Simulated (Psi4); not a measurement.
# BeI2 (SMILES [I][Be][I]) at XLYP-D3(BJ)/LANL2DZ (density fitting, core potential, Cartesian functions)

Aim: the electrostatic solvation energy at fixed shape (IEF-PCM, carbon tetrachloride) of BeI2 at XLYP-D3(BJ)/LANL2DZ (density fitting, core potential, Cartesian functions), from 2 runs. 

The calculation is run with Psi4 1.11.

2 further runs of the same task are left out: 1 that didn't finish, 1 set aside as unsound or not needed.

### 1 The structure to begin with

BeI2: 3 atoms, total charge 0, spin state singlet. As SMILES, `[I][Be][I]`. The shape comes from GFN2-xTB, which is rough for such elements, and wasn't checked as a minimum.

Bond lengths: Be1–I2 2.199 Å, Be1–I3 2.201 Å. Angles: I2–Be1–I3 179.9°.

### 2 A single-point energy at XLYP-D3(BJ)/LANL2DZ (density fitting, core potential, Cartesian functions)

bei2.py reads:

```python
import psi4

psi4.set_memory('1600 MB')
psi4.set_num_threads(1)
psi4.core.set_output_file('output.dat', False)

m = psi4.geometry("""
Be     0.001040     0.000590     0.000770
I     -0.017200    -0.021190     2.199720
I      0.016160     0.020600    -2.200490
symmetry c1
""")

psi4.set_options({
    'reference': 'rks',
    'scf_type': 'disk_df',
})

energy_value = psi4.energy('xlyp-d3bj2b/LANL2DZ', molecule=m)
print('E =', round(energy_value, 9))
```

On the command line:

```console
$ python bei2.py
```

output.dat:

```text
[...]
    !!!  WARNING: ECP capability is in beta. Please check occupations closely.  !!!
[...]
  Running in c1 symmetry.
[...]
  Nuclear repulsion =   19.360720637561762
[...]
  Multiplicity = 1
[...]
  Nalpha       = 9
  Nbeta        = 9
[...]
    Number of basis functions: 25
[...]
   @DF-RKS iter   1:   -37.55632965098586   -1.51729e+00   8.34383e-03 DIIS/ADIIS
[...]
   @DF-RKS iter   6:   -37.60235174240987   -8.52288e-08   6.17051e-07 DIIS
[...]
    Orbital Energies [Eh]
    ---------------------
    Doubly Occupied:
       1A     -3.963700     2A     -0.632298     3A     -0.630586
       4A     -0.336976     5A     -0.312469     6A     -0.266242
       7A     -0.266242     8A     -0.248621     9A     -0.248621
[...]
  @DF-RKS Final Energy:   -37.60235174240987
   => Energetics <=
    Nuclear Repulsion Energy =             19.3607206375617622
    One-Electron Energy =                 -94.8654932809591003
    Two-Electron Energy =                  45.2038603731908353
    DFT Exchange-Correlation Energy =      -7.2762182670718083
    Empirical Dispersion Energy =          -0.0252212051315622
    VV10 Nonlocal Energy =                  0.0000000000000000
    Total Energy =                        -37.6023517424098728
[...]
 Multipole Moments:
 ------------------------------------------------------------------------------------
     Multipole            Electronic (a.u.)      Nuclear  (a.u.)        Total (a.u.)
 ------------------------------------------------------------------------------------
 L = 1.  Multiply by 2.5417464519 to convert [e a0] to [Debye]
 Dipole X            :          0.0104554           -0.0114653           -0.0010099
 Dipole Y            :         -0.0036472            0.0073834            0.0037362
 Dipole Z            :          0.0000000           -0.0000000            0.0000000
 Magnitude           :                                                    0.0038703
[...]
```

Standard output:

```text
E = -37.602351742
```

It took 2.9 s on 1 thread of Intel Xeon 6975P-C (Granite Rapids), shared host; peak memory 0.26 GiB.

### 3 The energy at XLYP-D3(BJ)/LANL2DZ (density fitting, core potential, Cartesian functions, IEF-PCM carbon tetrachloride)

input.inp reads:

```
memory 1600 mb

molecule {
  Be     0.001040     0.000590     0.000770
  I     -0.017200    -0.021190     2.199720
  I      0.016160     0.020600    -2.200490
  symmetry c1
}

set {
  basis LANL2DZ
  reference rks
  scf_type disk_df
  scf_initial_accelerator none
  e_convergence 1e-10
  level_shift 5.0
  maxiter 80
  pcm true
}

pcm = {
  Units = Angstrom
  Medium {
    SolverType = IEFPCM
    Solvent = CCl4
  }
  Cavity {
    Type = GePol
    RadiiSet = UFF
    Scaling = False
    Area = 0.5
    Mode = Implicit
  }
}

energy('xlyp-d3(bj)')
print_variables()
```

On the command line:

```console
$ psi4 input.inp input.out -n 1
```

input.out:

```text
[...]
    !!!  WARNING: ECP capability is in beta. Please check occupations closely.  !!!
[...]
  Running in c1 symmetry.
[...]
  Nuclear repulsion =   19.360720637561762
[...]
  Multiplicity = 1
[...]
  Nalpha       = 9
  Nbeta        = 9
[...]
    Number of basis functions: 25
[...]
   @DF-RKS iter   1:   -37.56607754929315   -1.60747e+00   8.37087e-03 DIIS
[...]
   @DF-RKS iter   7:   -37.61263012911063   -7.16227e-11   2.90707e-08 DIIS
[...]
    Orbital Energies [Eh]
    ---------------------
    Doubly Occupied:
       1A     -3.955106     2A     -0.620613     3A     -0.619150
       4A     -0.322755     5A     -0.300574     6A     -0.254976
       7A     -0.254976     8A     -0.239098     9A     -0.239098
[...]
  @DF-RKS Final Energy:   -37.61263012911063
   => Energetics <=
    Nuclear Repulsion Energy =             19.3607206375617622
    One-Electron Energy =                 -94.7639918637214578
    Two-Electron Energy =                  45.1046281587262996
    DFT Exchange-Correlation Energy =      -7.2770037651399671
    Empirical Dispersion Energy =          -0.0252212051315622
    VV10 Nonlocal Energy =                  0.0000000000000000
    PCM Polarization Energy =              -0.0117620914057062
    Total Energy =                        -37.6126301291106273
[...]
 Multipole Moments:
 ------------------------------------------------------------------------------------
     Multipole            Electronic (a.u.)      Nuclear  (a.u.)        Total (a.u.)
 ------------------------------------------------------------------------------------
 L = 1.  Multiply by 2.5417464519 to convert [e a0] to [Debye]
 Dipole X            :          0.0095953           -0.0114653           -0.0018700
 Dipole Y            :         -0.0027395            0.0073834            0.0046440
 Dipole Z            :          0.0000000           -0.0000000            0.0000000
 Magnitude           :                                                    0.0050063
[...]
```

It took 2.9 s on 1 thread of Intel Xeon 6975P-C (Granite Rapids), shared host; peak memory 0.24 GiB.

### 4 Outcome

Level: XLYP-D3(BJ)/LANL2DZ (density fitting, core potential, Cartesian functions).

| quantity | value |
| --- | --- |
| gas phase: total energy | -37.60235 Eh |
| gas phase: dipole moment | 0.01 D |
| gas phase: HOMO energy | -6.77 eV |
| gas phase: LUMO energy | -1.65 eV |
| gas phase: HOMO–LUMO gap | 5.11 eV |
| gas phase: dispersion energy | -66.22 kJ/mol |
| IEF-PCM, carbon tetrachloride: total energy | -37.61263 Eh |
| IEF-PCM, carbon tetrachloride: dipole moment | 0.01 D |
| IEF-PCM, carbon tetrachloride: HOMO energy | -6.51 eV |
| IEF-PCM, carbon tetrachloride: LUMO energy | -1.11 eV |
| IEF-PCM, carbon tetrachloride: HOMO–LUMO gap | 5.40 eV |
| IEF-PCM, carbon tetrachloride: dispersion energy | -66.22 kJ/mol |
| IEF-PCM, carbon tetrachloride: solvent term in the energy | -30.9 kJ/mol |
| energy change from gas to solvent at fixed shape | -0.280 eV |

The solvent model (IEF-PCM, carbon tetrachloride) lowers the energy by 0.28 eV (−6.4 kcal/mol) at the same shape. It holds the electrostatic part alone, without cavity or dispersion terms.
